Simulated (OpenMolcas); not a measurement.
# Ir³⁺ among point charges: CASSCF and CASPT2 levels and susceptibility, part 2 of 2

Aim: the splitting of the states of Ir³⁺ in the field of 5 point charges, its lowest levels with spin-orbit coupling and its magnetic susceptibility.

OpenMolcas 26.06; ANO-RCC-VDZP, DKH2, active space 6 electrons in 5 orbitals (5d), orbitals: per spin and parity. Surroundings: 5 point charges of -1.3 e arranged as a trigonal bipyramid (D3h), 1.94 Å from the ion, with the axial distance 2.095 Å. The steps go on from the part before.

## 6. RASSI: spin-orbit coupling between the states

Contents of a.inp:

```
&RASSI
NrOfJobIphs=3 5 45 50
1 2 3 4 5
1 2 3 4 5 6 7 8 9 10 11 12 13 14 15 16 17 18 19 20 21 22 23 24 25 26 27
28 29 30 31 32 33 34 35 36 37 38 39 40 41 42 43 44 45
1 2 3 4 5 6 7 8 9 10 11 12 13 14 15 16 17 18 19 20 21 22 23 24 25 26 27
28 29 30 31 32 33 34 35 36 37 38 39 40 41 42 43 44 45 46 47 48 49 50
IphNames
JOB001
JOB002
JOB003
EJob
SpinOrbit
DIPRint=1.0
SOCoupling=1000.0
Subsets=2
Property=9
'ANGMOM' 1 'ANGMOM' 2 'ANGMOM' 3 'MLTPL  1' 1 'MLTPL  1' 2 'MLTPL  1' 3
'AMFI' 1 'AMFI' 2 'AMFI' 3
SOProperty=3
'ANGMOM' 1 'ANGMOM' 2 'ANGMOM' 3
```

The run is started by

```
OMP_NUM_THREADS=1 MOLCAS_MEM=1689 MOLCAS_PROJECT=a pymolcas a.inp > a.log
```

Log:

```text
SPIN-FREE ENERGIES:
  (Shifted by EMIN (a.u.) =     -17813.9536823449)

 SF State       Relative EMIN(au)   Rel lowest level(eV)    D:o, cm**(-1)      L_eff

     1             0.0000000000        0.0000000000              0.0000         2.0
     2             0.0000000011        0.0000000294              0.0002         2.0
     3             0.0100293782        0.2729132830           2201.1941         2.0
     4             0.0100293847        0.2729134599           2201.1955         2.0
     5             0.0329590837        0.8968623569           7233.6827         2.0
     6             0.0592848376        1.6132226135          13011.5179         4.0
     7             0.0742650450        2.0208548234          16299.2934         3.9
     8             0.0744465379        2.0257934982          16339.1265         4.6
     9             0.0744465385        2.0257935140          16339.1266         4.6
    10             0.0747586260        2.0342858466          16407.6219         3.9
    11             0.0805447354        2.1917339054          17677.5261         5.0
    12             0.0805447354        2.1917339054          17677.5261         5.0
    13             0.0854590997        2.3254605693          18756.1044         4.7
    14             0.0854591052        2.3254607209          18756.1056         4.7
    15             0.0897784919        2.4429972207          19704.1014         2.5
    16             0.0897784919        2.4429972207          19704.1014         2.5
    51             0.0962304392        2.6185636502          21120.1402         5.3
    52             0.0962304392        2.6185636502          21120.1402         5.3
    17             0.0965701726        2.6278082658          21194.7030         4.8
    18             0.0965701726        2.6278082658          21194.7030         4.8
    19             0.0969327691        2.6376750204          21274.2838         3.7
    20             0.0974460031        2.6516408282          21386.9256         4.1
    21             0.0984159443        2.6780342734          21599.8031         4.1
    23             0.1010868964        2.7507145814          22186.0093         3.5
    22             0.1010868964        2.7507145814          22186.0093         3.5
    24             0.1031893897        2.8079263394          22647.4533         4.1
    25             0.1031893949        2.8079264801          22647.4544         4.1
    53             0.1042801902        2.8376085322          22886.8563         4.2
    26             0.1095535498        2.9811039591          24044.2250         3.1
    27             0.1095535498        2.9811039591          24044.2250         3.1
    28             0.1118478691        3.0435355679          24547.7698         2.1
    54             0.1137910545        3.0964123362          24974.2497         5.8
    55             0.1144398801        3.1140677805          25116.6505         5.8
    29             0.1166687935        3.1747196022          25605.8404         3.8
    56             0.1168343654        3.1792250434          25642.1793         4.6
    57             0.1168343654        3.1792250434          25642.1793         4.6
    58             0.1199276028        3.2633963211          26321.0664         6.0
    59             0.1199276035        3.2633963411          26321.0666         6.0
    30             0.1217330544        3.3125251628          26717.3172         4.1
    31             0.1224151813        3.3310867815          26867.0268         4.1
Eigenvalues of complex Hamiltonian:
   -----------------------------------
  (Shifted by EMIN (a.u.) =     -17813.9536823449)

 SO State       Relative EMIN(au)   Rel lowest level(eV)    D:o, cm**(-1)     J-value

     1            -0.0308258570        0.0000000000              0.0000         2.8
     2            -0.0308149832        0.0002958922              2.3865         2.8
     3            -0.0299658548        0.0234018524            188.7487         3.4
     4            -0.0299658544        0.0234018643            188.7488         3.4
     5            -0.0289874602        0.0500253250            403.4815         1.6
     6            -0.0289874602        0.0500253249            403.4815         1.6
     7            -0.0286694536        0.0586787252            473.2758         3.8
     8            -0.0282290816        0.0706618587            569.9263         3.7
     9            -0.0282290806        0.0706618855            569.9265         3.7
    10            -0.0088294971        0.5985514452           4827.6430         2.3
    11            -0.0088294969        0.5985514515           4827.6430         2.3
    12            -0.0066277336        0.6584644816           5310.8742         3.0
    13            -0.0028018594        0.7625718244           6150.5566         1.4
    14            -0.0027640437        0.7636008399           6158.8561         1.4
    15            -0.0001854368        0.8337683087           6724.7949         1.7
    16            -0.0001854317        0.8337684471           6724.7960         1.7
    17             0.0043889548        0.9582438452           7728.7578         2.2
    18             0.0043889553        0.9582438588           7728.7579         2.2
    19             0.0056718268        0.9931525726           8010.3157         2.0
    20             0.0140253012        1.2204621911           9843.6914         1.1
    21             0.0189001208        1.3531127886          10913.5906         2.2
    22             0.0189001211        1.3531127976          10913.5907         2.2
    23             0.0237544176        1.4852049331          11978.9856         1.6
    24             0.0246626679        1.5099196839          12178.3236         1.7
    25             0.0246626683        1.5099196954          12178.3236         1.7
    26             0.0338747318        1.7605927140          14200.1379         3.9
    27             0.0357711996        1.8121982302          14616.3644         2.1
    28             0.0357711996        1.8121982301          14616.3644         2.1
    29             0.0427445957        2.0019540046          16146.8480         4.1
    30             0.0427445969        2.0019540367          16146.8482         4.1
    31             0.0529703246        2.2802102649          18391.1361         4.0
    32             0.0529703251        2.2802102784          18391.1362         4.0
    33             0.0536957641        2.2999504790          18550.3516         3.4
    34             0.0536957695        2.2999506254          18550.3528         3.4
    35             0.0577709711        2.4108425105          19444.7562         3.0
    36             0.0579264122        2.4150722793          19478.8716         3.1
    37             0.0589925867        2.4440843636          19712.8698         5.1
    38             0.0596833349        2.4628805792          19864.4715         4.7
    39             0.0596833349        2.4628805804          19864.4715         4.7
    40             0.0629659482        2.5522050374          20584.9219         2.0
    41             0.0629758621        2.5524748084          20587.0977         2.0
Weights of the five most important spin-orbit-free states for each spin-orbit state.

 SO State  Total energy (au)           Spin-free states, spin, and weights
 -------------------------------------------------------------------------------------------------------
    1        -0.030826       1 2.0  0.2899    2 2.0  0.2899    3 2.0  0.1503    4 2.0  0.1503   27 1.0  0.0330
    2        -0.030815       1 2.0  0.2902    2 2.0  0.2902    3 2.0  0.1501    4 2.0  0.1501   27 1.0  0.0333
    3        -0.029966       1 2.0  0.3358    2 2.0  0.3358    3 2.0  0.1399    5 2.0  0.0526   27 1.0  0.0391
    4        -0.029966       1 2.0  0.3358    2 2.0  0.3358    4 2.0  0.1399    5 2.0  0.0526   26 1.0  0.0391
    5        -0.028987       4 2.0  0.3975    3 2.0  0.3975    7 1.0  0.0697   10 1.0  0.0687   31 1.0  0.0172
    6        -0.028987       3 2.0  0.3975    4 2.0  0.3975    7 1.0  0.0697   10 1.0  0.0687   31 1.0  0.0172
    7        -0.028669       2 2.0  0.2992    1 2.0  0.2992    5 2.0  0.1411    6 1.0  0.0904   23 1.0  0.0322
    8        -0.028229       1 2.0  0.5819    5 2.0  0.1264    2 2.0  0.0476    4 2.0  0.0377    3 2.0  0.0377
    9        -0.028229       2 2.0  0.5819    5 2.0  0.1264    1 2.0  0.0476    3 2.0  0.0377    4 2.0  0.0377
   10        -0.008829       1 2.0  0.4717    2 2.0  0.2962    6 1.0  0.0765   16 1.0  0.0516   19 1.0  0.0344
   11        -0.008829       2 2.0  0.4717    1 2.0  0.2962    6 1.0  0.0765   15 1.0  0.0516   19 1.0  0.0344
   12        -0.006628       2 2.0  0.4289    1 2.0  0.4289    4 2.0  0.0398    3 2.0  0.0398   23 1.0  0.0125
```

Time for these steps: 29 s (1 thread, shared host).

States without spin-orbit coupling:

```
state  degeneracy  E (cm-1)  free-ion L (%)
   5E           2         0         D (100)
   5E           2      2201         D (100)
  5A1           1      7234         D (100)
  3A2           1     13012          H (57)
  3A2           1     16299          F (49)
   3E           2     16339          H (82)
  3A1           1     16408          F (48)
   3E           2     17678         H (100)
   3E           2     18756          H (77)
   3E           2     19704          P (51)
   1E           2     21120          I (64)
   3E           2     21195          H (77)
  3A2           1     21274          H (42)
  3A1           1     21387          G (78)
  3A2           1     21600          G (79)
   3E           2     22186          F (54)
   3E           2     22647          G (86)
  1A1           1     22887          G (70)
   3E           2     24044          F (85)
  3A2           1     24548          P (57)
  1A2           1     24974          I (92)
  1A1           1     25117          I (92)
  3A1           1     25606          G (86)
   1E           2     25642          G (57)
```

With spin-orbit coupling:

| E (cm-1) | Degeneracy | Label | 2S+1 | g |
| --- | --- | --- | --- | --- |
| 0.0 | 1 | A1 | 5 |  |
| 2.4 | 1 | A2 | 5 |  |
| 188.7 | 2 | E | 5 | 0.00 0.00 5.67 |
| 403.5 | 2 | E | 5 | 0.00 0.00 11.50 |
| 473.3 | 1 | A1 | 5 |  |
| 569.9 | 2 | E | 5 | 0.00 0.00 2.55 |
| 4828 | 2 | E | 5 | 0.00 0.00 4.65 |
| 5311 | 1 | A2 | 5 |  |
| 6151 | 1 | A1 | 5 |  |
| 6159 | 1 | A2 | 5 |  |
| 6725 | 2 | E | 5 | 0.00 0.00 4.45 |
| 7729 | 2 | E | 5 | 0.00 0.00 0.92 |
| 8010 | 1 | A1 | 5 |  |
| 9844 | 1 | A2 | 5 |  |
| 10914 | 2 | E | 5 | 0.00 0.00 7.31 |
| 11979 | 1 | A1 | 5 |  |
| 12178 | 2 | E | 5 | 0.00 0.00 3.47 |
| 14200 | 1 | A1 | 3 |  |
| 14616 | 2 | E | 3 | 0.00 0.00 9.09 |
| 16147 | 2 | E | 3 | 0.00 0.00 2.03 |
| 18391 | 2 | E | 3 | 0.00 0.00 3.18 |
| 18550 | 2 | E | 3 | 0.00 0.00 4.16 |
| 19445 | 1 | A2 | 3 |  |
| 19479 | 1 | A1 | 3 |  |

The table of states holds 24 of 67 computed; the rest, higher up, is left out. Labels of spin-orbit levels are those of the rotation subgroup (D3 for D3h). Principal g values are given for doublets only; a zero marks a field direction without first-order Zeeman splitting.

Powder χT (cm³ K/mol): 2.12 at 2 K, 2.57 at 5 K, 2.72 at 10 K, 2.91 at 20 K, 3.40 at 50 K, 4.00 at 100 K, 4.36 at 150 K, 4.57 at 200 K, 4.71 at 250 K, 4.80 at 300 K.

Orbitals of the lowest block (energies include the constant potential of the surroundings):

```
shell     space  energy (hartree)  mean occupation  ⟨r²⟩ (bohr²)
   1s  inactive        -2805.6840            2.000      0.000388
   2s  inactive         -496.1357            2.000       0.00633
   2p  inactive         -433.0034            6.000       0.00529
   3s  inactive         -118.0503            2.000        0.0413
   3p  inactive          -99.1451            6.000        0.0421
   3d  inactive          -77.3251           10.000        0.0352
   4s  inactive          -26.0320            2.000         0.203
   4p  inactive          -19.6862            6.000         0.229
   4d  inactive          -11.5395           10.000         0.264
   4f  inactive           -2.4786           14.000         0.342
   5s  inactive           -3.6765            2.000          1.10
   5p  inactive           -1.9111            6.000          1.45
   5d      RAS2                              6.000          2.83
```

## 7. CASPT2: IPEA 0.25, imaginary shift 0.1 (closed shells correlated: 4f 5s 5p)

Contents of a.inp:

```
>>> COPY JOB001 $Project.JobIph
&CASPT2
Multistate=5 1 2 3 4 5
NoMult
Frozen=23
IPEA=0.25
Imaginary=0.1
MaxIter=60
WThr=0.0 0.3 0.05
PrWF=0.5
NoMix
>>> COPY JOB002 $Project.JobIph
&CASPT2
Multistate=45 1 2 3 4 5 6 7 8 9 10 11 12 13 14 15 16 17 18 19 20 21 22
23 24 25 26 27 28 29 30 31 32 33 34 35 36 37 38 39 40 41 42 43 44 45
NoMult
Frozen=23
IPEA=0.25
Imaginary=0.1
MaxIter=60
WThr=0.0 0.3 0.05
PrWF=0.5
NoMix
>>> COPY JOB003 $Project.JobIph
&CASPT2
Multistate=50 1 2 3 4 5 6 7 8 9 10 11 12 13 14 15 16 17 18 19 20 21 22
23 24 25 26 27 28 29 30 31 32 33 34 35 36 37 38 39 40 41 42 43 44 45 46
47 48 49 50
NoMult
Frozen=23
IPEA=0.25
Imaginary=0.1
MaxIter=60
WThr=0.0 0.3 0.05
PrWF=0.5
NoMix
```

Log (excerpt; [...] marks lines left out):

```text
[...]
      Active orbitals                            5
[...]
      E2 (Variational):          -0.2799935871
      Total energy:          -17814.2336759320
[...]
::    CASPT2 Root  1     Total energy: -17814.23367593
::    CASPT2 Root  2     Total energy: -17814.23367601
[...]
::    CASPT2 Root 27     Total energy: -17814.07883444
::    CASPT2 Root 28     Total energy: -17814.06335429
::    CASPT2 Root 29     Total energy: -17814.06460976
::    CASPT2 Root 30     Total energy: -17814.06453189
```

This run took 22 s in all on 1 thread, shared host.

SS-CASPT2: lowest energy less the reference's lowest, -0.2800 hartree; reference weights 0.931 to 0.947.

Spin-free states, with their symmetry labels:

```
state  degeneracy  E (cm-1)  free-ion L (%)
   5E           2         0         D (100)
   5E           2      2173         D (100)
  5A1           1      7774         D (100)
  3A2           1     12231          H (57)
  3A2           1     14891          F (49)
  3A1           1     15002          F (48)
   3E           2     15320          H (82)
   3E           2     16832         H (100)
   3E           2     17391          P (51)
   3E           2     17974          H (77)
  3A2           1     19805          H (42)
   1E           2     19900          I (64)
  3A1           1     19966          G (78)
  3A2           1     20099          G (79)
   3E           2     20348          F (54)
   3E           2     20361          H (77)
  1A1           1     20466          G (70)
   3E           2     21272          G (86)
  3A2           1     22115          P (57)
   3E           2     22360          F (85)
   1E           2     23333          G (57)
  1A2           1     23698          I (92)
  3A1           1     23756          G (86)
  1A1           1     23782          I (92)
```

With spin-orbit coupling:

```tsv
E (cm-1)	Degeneracy	Label	2S+1	g
0	1	A1	5	
2	1	A2	5	
130	2	E	5	0.00 0.00 5.65
310	2	E	5	0.00 0.00 11.43
400	1	A1	5	
540	2	E	5	0.00 0.00 2.53
4600	2	E	5	0.00 0.00 4.41
5380	1	A2	5	
6220	1	A1	5	
6230	1	A2	5	
6370	2	E	5	0.00 0.00 4.51
7540	2	E	5	0.00 0.00 1.18
7560	1	A1	5	
9700	1	A2	5	
10990	2	E	5	0.00 0.00 7.09
11840	1	A1	5	
12160	2	E	5	0.00 0.00 3.33
13170	1	A1	3	
13760	2	E	3	0.00 0.00 9.19
15230	2	E	3	0.00 0.00 2.07
17130	2	E	3	0.00 0.00 4.17
17620	2	E	3	0.00 0.00 3.35
18300	1	A2	3	
18320	1	A1	3
```

Powder χT (cm³ K/mol): 2.28 at 2 K, 2.62 at 5 K, 2.78 at 10 K, 3.02 at 20 K, 3.64 at 50 K, 4.20 at 100 K, 4.46 at 150 K, 4.61 at 200 K, 4.71 at 250 K, 4.77 at 300 K.

## 8. The methods side by side

A. CASSCF
B. SS-CASPT2, IPEA 0.25, imaginary shift 0.1 (closed shells correlated: 4f 5s 5p)

```
method  ground state  first state of that spin (cm-1)  first gap with spin-orbit (cm-1)  χT at 300 K
     A            5E                          5E 2201                               2.4         4.80
     B            5E                          5E 2173                               1.9         4.77
```

## 9. What came out

What follows sums up all 2 parts.

```
                                            quantity                                                                           value
                                              method  SS-CASPT2, IPEA 0.25, imaginary shift 0.1 (closed shells correlated: 4f 5s 5p)
                              spin-free ground state                                                  5E, 2-fold in its orbital part
first state of the same spin within the active space                                                                 5E at 2170 cm⁻¹
                                        lowest level                                                                       1-fold A1
                                          next level                                                                        1.9 cm⁻¹
                                         χT at 300 K                                                                  4.77 cm³ K/mol
                           effective moment at 300 K                                                                         6.18 μB
```

Cost by method:

```
                                                 method  time of its own steps  time with the reference
                                              A. CASSCF                   29 s                     29 s
B. SS-CASPT2, IPEA 0.25, imaginary shift 0.1, +4f 5s 5p                   22 s                     51 s
```

Times are of one thread on a shared host.

**Reading.** The spin-free ground state (5E) comes to 100 % from free-ion D terms and keeps the highest spin of the shell. χT at 300 K is 4.77, against 3.01 cm³ K/mol for the spin alone, so orbital moment adds to it. An active space of the d shell alone favours high spin; real ions in strong fields can be low spin. CASPT2 does not keep the components of a term degenerate, and the means are used. The field of point charges can differ much from that of real complexes. With metal d orbitals alone active, the gaps between spin states are rough; where two lie within a few thousand cm-1, their order is open. This is an electrostatic model: the charges have no orbitals.
